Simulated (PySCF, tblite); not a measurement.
# CH₁₄GeN₂Si₃, a small molecule taken as a stand-in for a surface group: NMR shifts, core binding energies and electronic excitations

What NMR shifts, core binding energies and electronic excitations should one expect for `[CH3][Ge]([SiH3])([NH][SiH3])[NH][SiH3]`?

Programs: tblite 0.8.0 and PySCF 2.14.0. All values are calculated, for the isolated system unless a continuum is named. Atoms count from 0, parts from 1.

## 1. The system as given

21 atoms, charge 0, multiplicity 1; geometry: distance geometry start.

## 2. Geometry optimisation with GFN2-xTB

What the job is given:

```
{"job": {"kind": "relax", "xc": "GFN2-xTB", "basis": "xTB"}, "charge": 0, "multiplicity": 1}
Ge    -0.103842     0.003248    -0.705431
Si    -1.101418     1.761608     0.371858
N      1.788964     0.132483    -0.551940
Si     2.411120     1.148418     0.838034
N     -0.676612    -1.632478     0.088459
Si     0.441763    -3.067605    -0.129188
C     -0.612860     0.027558    -2.580540
H     -0.116648     2.500027     1.082369
H     -1.729007     2.641374    -0.548620
H     -2.099032     1.277791     1.275489
H      2.336254    -0.683043    -0.782527
H      1.580580     0.896534     1.977725
H      2.367822     2.525716     0.499199
H      3.726770     0.754473     1.157326
H     -1.121072    -1.560540     0.993436
H      1.473292    -3.038696     0.844348
H     -0.297233    -4.279112     0.004435
H      1.012571    -3.020631    -1.446856
H     -1.620916    -0.189008    -2.651909
H     -0.054805    -0.694283    -3.078879
H     -0.404177     0.974506    -2.973088
```

With the program's defaults for keys left out, this is: GFN2-xTB geometry optimisation, gas phase.

Launch:

```
OMP_NUM_THREADS=1 python cluster_run.py task.json out
```

This one command runs all jobs of the session in turn.

The program printed:

```text
step      E/eV     max force
  0    -606.16311    2.843
  1    -606.59812    1.115
  2    -606.71854    0.515
  3    -606.74826    0.448
  4    -606.80756    0.708
  5    -606.83643    0.802
  6    -606.88362    0.529
  7    -606.89953    0.302
  8    -606.90976    0.235
  9    -606.92036    0.333
 10    -606.93494    0.416
 11    -606.94942    0.304
 12    -606.95987    0.201
 13    -606.96735    0.175
 14    -606.97532    0.249
 15    -606.98282    0.279
 16    -606.98953    0.244
 17    -606.99611    0.210
 18    -607.00249    0.203
 19    -607.00778    0.135
 20    -607.01204    0.118
 21    -607.01580    0.137
 22    -607.01987    0.173
 23    -607.02452    0.167
 24    -607.02861    0.122
 25    -607.03163    0.107
 26    -607.03438    0.138
 27    -607.03765    0.139
 28    -607.04122    0.127
 29    -607.04425    0.123
 30    -607.04631    0.113
 31    -607.04792    0.108
 32    -607.04969    0.101
 33    -607.05162    0.095
 34    -607.05343    0.114
 35    -607.05491    0.122
 36    -607.05600    0.080
 37    -607.05697    0.087
 38    -607.05811    0.094
 39    -607.05959    0.163
 40    -607.06146    0.193
 41    -607.06347    0.154
 42    -607.06518    0.092
 43    -607.06645    0.087
 44    -607.06740    0.082
 45    -607.06818    0.072
 46    -607.06879    0.055
 47    -607.06930    0.061
 48    -607.06983    0.061
 49    -607.07050    0.075
 50    -607.07120    0.063
 51    -607.07171    0.040
 52    -607.07199    0.062
 53    -607.07223    0.035
 54    -607.07255    0.047
 55    -607.07294    0.054
 56    -607.07329    0.052
 57    -607.07364    0.042
 58    -607.07409    0.048
 59    -607.07475    0.071
 60    -607.07550    0.072
 61    -607.07614    0.062
 62    -607.07671    0.078
 63    -607.07736    0.089
 64    -607.07820    0.083
 65    -607.07916    0.079
 66    -607.07995    0.061
 67    -607.08054    0.050
 68    -607.08115    0.059
 69    -607.08178    0.063
 70    -607.08224    0.048
 71    -607.08251    0.033
 72    -607.08270    0.032
 73    -607.08291    0.043
 74    -607.08320    0.053
 75    -607.08353    0.047
 76    -607.08375    0.032
 77    -607.08390    0.026
 78    -607.08405    0.037
 79    -607.08423    0.041
 80    -607.08445    0.047
 81    -607.08468    0.046
 82    -607.08489    0.036
 83    -607.08508    0.043
 84    -607.08526    0.039
 85    -607.08544    0.052
 86    -607.08566    0.047
 87    -607.08598    0.064
 88    -607.08642    0.067
 89    -607.08684    0.061
 90    -607.08711    0.051
 91    -607.08735    0.055
 92    -607.08763    0.058
 93    -607.08802    0.051
 94    -607.08852    0.051
 95    -607.08897    0.051
 96    -607.08924    0.049
 97    -607.08943    0.043
 98    -607.08965    0.049
 99    -607.09001    0.040
100    -607.09036    0.044
101    -607.09080    0.049
102    -607.09128    0.051
103    -607.09177    0.052
104    -607.09225    0.041
105    -607.09260    0.036
106    -607.09286    0.040
107    -607.09311    0.047
108    -607.09341    0.053
109    -607.09382    0.048
110    -607.09443    0.040
111    -607.09467    0.040
112    -607.09511    0.050
113    -607.09554    0.059
114    -607.09606    0.050
115    -607.09660    0.058
116    -607.09726    0.071
117    -607.09805    0.089
118    -607.09862    0.098
119    -607.09924    0.102
120    -607.10010    0.060
121    -607.10086    0.048
122    -607.10187    0.071
123    -607.10249    0.064
124    -607.10288    0.038
125    -607.10316    0.038
126    -607.10339    0.034
127    -607.10366    0.046
128    -607.10394    0.037
129    -607.10421    0.042
130    -607.10446    0.042
131    -607.10473    0.049
132    -607.10498    0.041
133    -607.10528    0.042
134    -607.10561    0.044
135    -607.10606    0.050
136    -607.10651    0.050
137    -607.10698    0.053
138    -607.10736    0.053
139    -607.10773    0.047
140    -607.10808    0.044
141    -607.10845    0.044
142    -607.10883    0.061
143    -607.10918    0.056
144    -607.10953    0.052
145    -607.10989    0.055
146    -607.11018    0.046
147    -607.11046    0.039
148    -607.11078    0.042
149    -607.11128    0.062
150    -607.11181    0.066
151    -607.11230    0.054
152    -607.11268    0.043
153    -607.11307    0.044
154    -607.11344    0.048
155    -607.11376    0.055
156    -607.11401    0.052
157    -607.11423    0.045
158    -607.11442    0.036
159    -607.11459    0.026
160    -607.11472    0.023
161    -607.11487    0.033
162    -607.11506    0.042
163    -607.11527    0.044
164    -607.11546    0.031
165    -607.11562    0.028
166    -607.11578    0.029
167    -607.11596    0.037
168    -607.11613    0.032
169    -607.11627    0.032
170    -607.11638    0.028
171    -607.11654    0.049
172    -607.11679    0.062
173    -607.11713    0.054
174    -607.11745    0.043
175    -607.11774    0.033
176    -607.11799    0.044
177    -607.11827    0.059
178    -607.11860    0.055
179    -607.11904    0.041
180    -607.11937    0.045
181    -607.11966    0.048
182    -607.11990    0.035
183    -607.12010    0.037
184    -607.12029    0.047
185    -607.12047    0.062
186    -607.12070    0.044
187    -607.12095    0.029
188    -607.12105    0.022
189    -607.12121    0.025
190    -607.12130    0.021
191    -607.12140    0.020
192    -607.12147    0.016
193    -607.12154    0.018
194    -607.12161    0.019
195    -607.12169    0.021
196    -607.12178    0.023
197    -607.12187    0.027
198    -607.12195    0.025
199    -607.12203    0.025
200    -607.12213    0.030
201    -607.12213    0.030
202    -607.12425    0.082
203    -607.12471    0.030
204    -607.12514    0.048
205    -607.12577    0.025
206    -607.12479    0.150
207    -607.12610    0.041
208    -607.12627    0.012
209    -607.12603    0.127
210    -607.12660    0.054
211    -607.12637    0.056
212    -607.12715    0.026
213    -607.12744    0.060
214    -607.12796    0.065
215    -607.12864    0.091
216    -607.12917    0.103
217    -607.12951    0.097
218    -607.13018    0.064
219    -607.13065    0.048
220    -607.13105    0.050
221    -607.13119    0.070
222    -607.13109    0.110
223    -607.13118    0.113
224    -607.13147    0.107
225    -607.13216    0.060
226    -607.13215    0.060
227    -607.13253    0.039
228    -607.13268    0.033
229    -607.13288    0.023
230    -607.13276    0.073
231    -607.13312    0.030
232    -607.13318    0.035
233    -607.13333    0.021
234    -607.13332    0.037
235    -607.13345    0.011
236    -607.13347    0.013
237    -607.13349    0.015
238    -607.13350    0.013
239    -607.13351    0.009
240    -607.13352    0.009
241    -607.13351    0.017
242    -607.13353    0.006
```

Step by step:

```csv
step,energy from step 0 (eV),largest force (eV/Å)
0,0.0000,2.8430
10,-0.7718,0.4160
20,-0.8489,0.1173
30,-0.8832,0.1134
40,-0.8984,0.1925
50,-0.9081,0.0636
60,-0.9124,0.0723
70,-0.9191,0.0477
80,-0.9213,0.0468
90,-0.9240,0.0506
100,-0.9273,0.0437
110,-0.9313,0.0399
120,-0.9370,0.0597
130,-0.9414,0.0418
140,-0.9450,0.0446
150,-0.9487,0.0659
160,-0.9516,0.0224
170,-0.9533,0.0284
180,-0.9563,0.0450
190,-0.9582,0.0212
200,-0.9590,0.0307
210,-0.9635,0.0537
220,-0.9679,0.0501
230,-0.9697,0.0729
240,-0.9704,0.0091
242,-0.9704,0.0055
```

Distances of close pairs at the start and the end, largest changes first:

```csv
bond,before (Å),after (Å),change (Å)
N2–Si3,1.831,1.721,-0.110
N4–Si5,1.832,1.724,-0.109
Ge0–Si1,2.291,2.352,+0.061
Si3–H13,1.410,1.464,+0.055
Si5–H15,1.419,1.473,+0.054
C6–H18,1.034,1.086,+0.053
Ge0–N4,1.906,1.856,-0.050
Si3–H12,1.419,1.468,+0.049
```

## 3. Relaxing the molecule at PBE0-D3(BJ)/def2-SVP

What the job is given:

```
{"job": {"xc": "PBE0", "basis": "def2-SVP", "d3": "d3bj", "grid": 2, "kind": "geom", "shake": 0.01}, "charge": 0, "multiplicity": 1}
Ge    -0.296060     0.444408    -0.415420
Si    -1.581063     2.159238     0.615442
N      1.416516     0.573817     0.169786
Si     1.986011     0.500300     1.814854
N     -1.022033    -1.165047     0.117815
Si    -0.423380    -2.717702    -0.279913
C     -0.150955     0.362863    -2.397420
H     -0.779133     3.395371     0.780066
H     -2.754940     2.503210    -0.172048
H     -2.066759     1.743642     1.947120
H      2.104817     0.220845    -0.471901
H      1.817301    -0.827800     2.447974
H      1.077645     1.463157     2.533194
H      3.347861     0.890206     1.820664
H     -1.460158    -1.128938     1.036752
H      0.982436    -2.933963     0.119441
H     -1.282979    -3.659659     0.425879
H     -0.538039    -2.851315    -1.727177
H     -1.137216     0.190111    -2.845225
H      0.467242    -0.446821    -2.685266
H      0.230637     1.289405    -2.811138
```

The program printed:

```text
step   0  E = -3100.12578810  max force = 0.041619
step   1  E = -3100.13600804  max force = 0.005656
step   2  E = -3100.13656570  max force = 0.001973
step   3  E = -3100.13668548  max force = 0.001720
step   4  E = -3100.13678113  max force = 0.001096
step   5  E = -3100.13700749  max force = 0.001695
step   6  E = -3100.13713372  max force = 0.001949
step   7  E = -3100.13725873  max force = 0.001382
step   8  E = -3100.13732702  max force = 0.000878
step   9  E = -3100.13738037  max force = 0.000965
step  10  E = -3100.13742484  max force = 0.000882
step  11  E = -3100.13746737  max force = 0.000777
step  12  E = -3100.13750024  max force = 0.000519
step  13  E = -3100.13752295  max force = 0.000457
step  14  E = -3100.13753920  max force = 0.000576
step  15  E = -3100.13755073  max force = 0.000436
optimisation converged
```

It took 10 min on 1 thread of Arm Neoverse V2, shared host; peak memory 1.2 GiB.

Along the way:

```csv
step,energy from step 0 (eV),largest force component (eV/Å)
0,0.0000,2.1401
1,-0.2781,0.2908
2,-0.2933,0.1015
3,-0.2965,0.0884
4,-0.2991,0.0564
5,-0.3053,0.0872
6,-0.3087,0.1002
7,-0.3121,0.0711
8,-0.3140,0.0451
9,-0.3154,0.0496
10,-0.3167,0.0454
11,-0.3178,0.0400
12,-0.3187,0.0267
13,-0.3193,0.0235
14,-0.3198,0.0296
15,-0.3201,0.0224
```

Close pairs (by a distance rule), those that changed most:

```csv
bond,before (Å),after (Å),change (Å)
Si3–H13,1.417,1.497,+0.081
Ge0–C6,1.989,1.944,-0.045
Si1–H8,1.455,1.496,+0.042
C6–H19,1.059,1.100,+0.041
Si5–H16,1.458,1.497,+0.039
Si5–H17,1.458,1.495,+0.037
Ge0–N2,1.814,1.850,+0.036
N4–Si5,1.711,1.736,+0.025
```

The next job starts from the end point, and lists it.

```csv
at the end point,value
point group (found at 0.08 Å tolerance),C1
"rotational constants (GHz, main isotopes)","1.109, 0.763, 0.597"
dipole moment (D),0.94
```

## 4. Shielding tensors: PBE0/pcSseg-1

What the job is given:

```
{"job": {"kind": "nmr", "xc": "PBE0", "basis": "pcSseg-1"}, "charge": 0, "multiplicity": 1}
Ge    -0.245342     0.325910    -0.355297
Si    -1.415569     2.091169     0.748530
N      1.541101     0.394965     0.121194
Si     2.196460     0.769070     1.679492
N     -1.064611    -1.240860     0.196621
Si    -0.736865    -2.852535    -0.358666
C     -0.290221     0.394555    -2.297642
H     -0.584313     3.331429     0.802870
H     -2.672158     2.386340    -0.008526
H     -1.791531     1.685658     2.138215
H      2.172900     0.000650    -0.571245
H      2.674958    -0.422619     2.454353
H      1.093193     1.411894     2.460716
H      3.349759     1.719424     1.589521
H     -1.471440    -1.171326     1.126207
H      0.310857    -3.582811     0.429383
H     -1.974826    -3.692838    -0.321279
H     -0.252468    -2.752882    -1.769278
H     -1.325169     0.303783    -2.655731
H      0.301091    -0.426122    -2.729684
H      0.127351     1.350604    -2.644491
```

With the program's defaults for keys left out, this is: GIAO PBE0/pcSseg-1 NMR shielding, non-relativistic, gas phase.

The program printed:

```text
coarse grid: 76680 points
cycle   1  E = -3100.3742235441  dE = -6.196e-01  |g| = 1.051e+00  |ddm| = 4.180e+00
cycle   2  E = -3100.2626859724  dE =  1.115e-01  |g| = 1.248e+00  |ddm| = 1.382e+00
cycle   3  E = -3100.4921192265  dE = -2.294e-01  |g| = 1.669e-01  |ddm| = 9.575e-01
cycle   4  E = -3100.4975790318  dE = -5.460e-03  |g| = 6.490e-02  |ddm| = 1.834e-01
cycle   5  E = -3100.4982801867  dE = -7.012e-04  |g| = 7.750e-03  |ddm| = 5.570e-02
cycle   6  E = -3100.4982934442  dE = -1.326e-05  |g| = 1.938e-03  |ddm| = 9.776e-03
cycle   7  E = -3100.4982943124  dE = -8.682e-07  |g| = 6.568e-04  |ddm| = 2.576e-03
final grid: 157216 points
cycle   8  E = -3100.4982601366  dE =  2.882e-08  |g| = 9.247e-04  |ddm| = 2.560e-03
cycle   9  E = -3100.4982598098  dE =  3.268e-07  |g| = 1.524e-03  |ddm| = 2.070e-03
cycle  10  E = -3100.4982603297  dE = -5.199e-07  |g| = 1.089e-04  |ddm| = 1.268e-03
cycle  11  E = -3100.4982603324  dE = -2.783e-09  |g| = 1.488e-05  |ddm| = 1.028e-04
cycle  12  E = -3100.4982603325  dE = -5.093e-11  |g| = 4.180e-06  |ddm| = 1.672e-05
converged SCF energy = -3100.4982603325

GIAO shielding tensors (ppm)
atom      isotropic    diamagn.    paramagn.     s11        s22        s33       span
  0 Ge    1291.872    2760.326   -1468.454   1207.495   1314.209   1353.911    146.416
  1 Si     451.331     880.644    -429.312    437.721    450.126    466.148     28.427
  2 N      234.091     330.515     -96.424    201.205    231.828    269.239     68.035
  3 Si     404.892     880.314    -475.423    360.671    379.076    474.928    114.256
  4 N      232.445     329.948     -97.503    205.264    231.147    260.925     55.661
  5 Si     410.901     880.123    -469.222    364.437    391.240    477.026    112.589
  6 C      183.727     253.769     -70.042    169.068    186.116    195.995     26.927
  7 H       27.592      28.626      -1.034     23.866     25.538     33.373      9.507
  8 H       27.717      28.326      -0.608     23.864     25.666     33.621      9.756
  9 H       27.556      29.168      -1.612     24.090     25.662     32.916      8.826
 10 H       31.453      35.498      -4.045     22.243     29.756     42.359     20.116
 11 H       26.469      29.295      -2.826     22.300     24.633     32.475     10.174
 12 H       26.757      30.845      -4.088     22.547     27.276     30.448      7.901
 13 H       26.524      28.445      -1.921     22.591     24.195     32.787     10.196
 14 H       31.377      35.728      -4.351     21.887     30.150     42.094     20.207
 15 H       26.535      29.386      -2.851     22.300     24.864     32.442     10.142
 16 H       26.597      28.229      -1.632     22.640     24.316     32.835     10.195
 17 H       26.726      30.592      -3.867     22.578     26.583     31.016      8.438
 18 H       31.002      30.594       0.409     26.110     27.616     39.282     13.172
 19 H       30.273      31.986      -1.714     25.282     28.292     37.244     11.962
 20 H       30.913      30.580       0.333     25.978     28.088     38.673     12.695
```

Wall time 60 s (1 thread of Arm Neoverse V2, shared host); peak memory 1.7 GiB.

The references, computed at this level on geometries of the same kind, shield at (ppm): $^{1}$H TMS 31.27, $^{13}$C TMS 184.4, $^{29}$Si TMS 352.0, $^{15}$N NH3 265.7, $^{73}$Ge GeMe4 1330. Their shielding less the atom's gives the shift. The references are single molecules in the gas phase, so shifts against H2O, NH3, PH3, H3PO4 or CFCl3 are not on the usual liquid scales and can be off by tens of ppm.

```csv
atoms,environment,σ (ppm),δ (ppm)
C6,"carbon bonded to Ge, 3 H",183.7,0.7
H11,hydrogen on a silicon bonded to N,26.47,4.80
H13,hydrogen on a silicon bonded to N,26.52,4.74
H15,hydrogen on a silicon bonded to N,26.54,4.73
H16,hydrogen on a silicon bonded to N,26.60,4.67
H17,hydrogen on a silicon bonded to N,26.73,4.54
H12,hydrogen on a silicon bonded to N,26.76,4.51
H9,hydrogen on a silicon bonded to Ge,27.56,3.71
H7,hydrogen on a silicon bonded to Ge,27.59,3.67
H8,hydrogen on a silicon bonded to Ge,27.72,3.55
H19,hydrogen on a carbon bonded to Ge,30.27,0.99
H20,hydrogen on a carbon bonded to Ge,30.91,0.35
H18,hydrogen on a carbon bonded to Ge,31.00,0.26
H14,"hydrogen on a nitrogen bonded to Ge, Si",31.38,-0.11
H10,"hydrogen on a nitrogen bonded to Ge, Si",31.45,-0.19
Ge0,"germanium bonded to C, 2 N, Si",1292,38
Si3,"silicon bonded to N, 3 H",404.9,-52.9
Si5,"silicon bonded to N, 3 H",410.9,-58.9
Si1,"silicon bonded to Ge, 3 H",451.3,-99.3
N4,"nitrogen bonded to Ge, Si, H",232.4,33.2
N2,"nitrogen bonded to Ge, Si, H",234.1,31.6
```

The run also stored atomic charges by several schemes (e):

```csv
atoms,Mulliken,IAO,Hirshfeld,ESP fit
Ge0,0.76,0.89,0.40,0.82
Si1,0.33,0.26,0.21,0.08
N2,-0.91,-0.90,-0.34,-0.86
Si3,0.62,0.73,0.33,0.50
N4,-0.90,-0.90,-0.34,-0.86
Si5,0.60,0.72,0.33,0.61
C6,-0.54,-0.68,-0.20,-0.88
```

Mayer bond orders: Ge0–Si1 0.91, Ge0–N2 0.78, N2–Si3 1.00, Ge0–N4 0.79, N4–Si5 0.99, Ge0–C6 1.04.

[end of part 1 of 2]
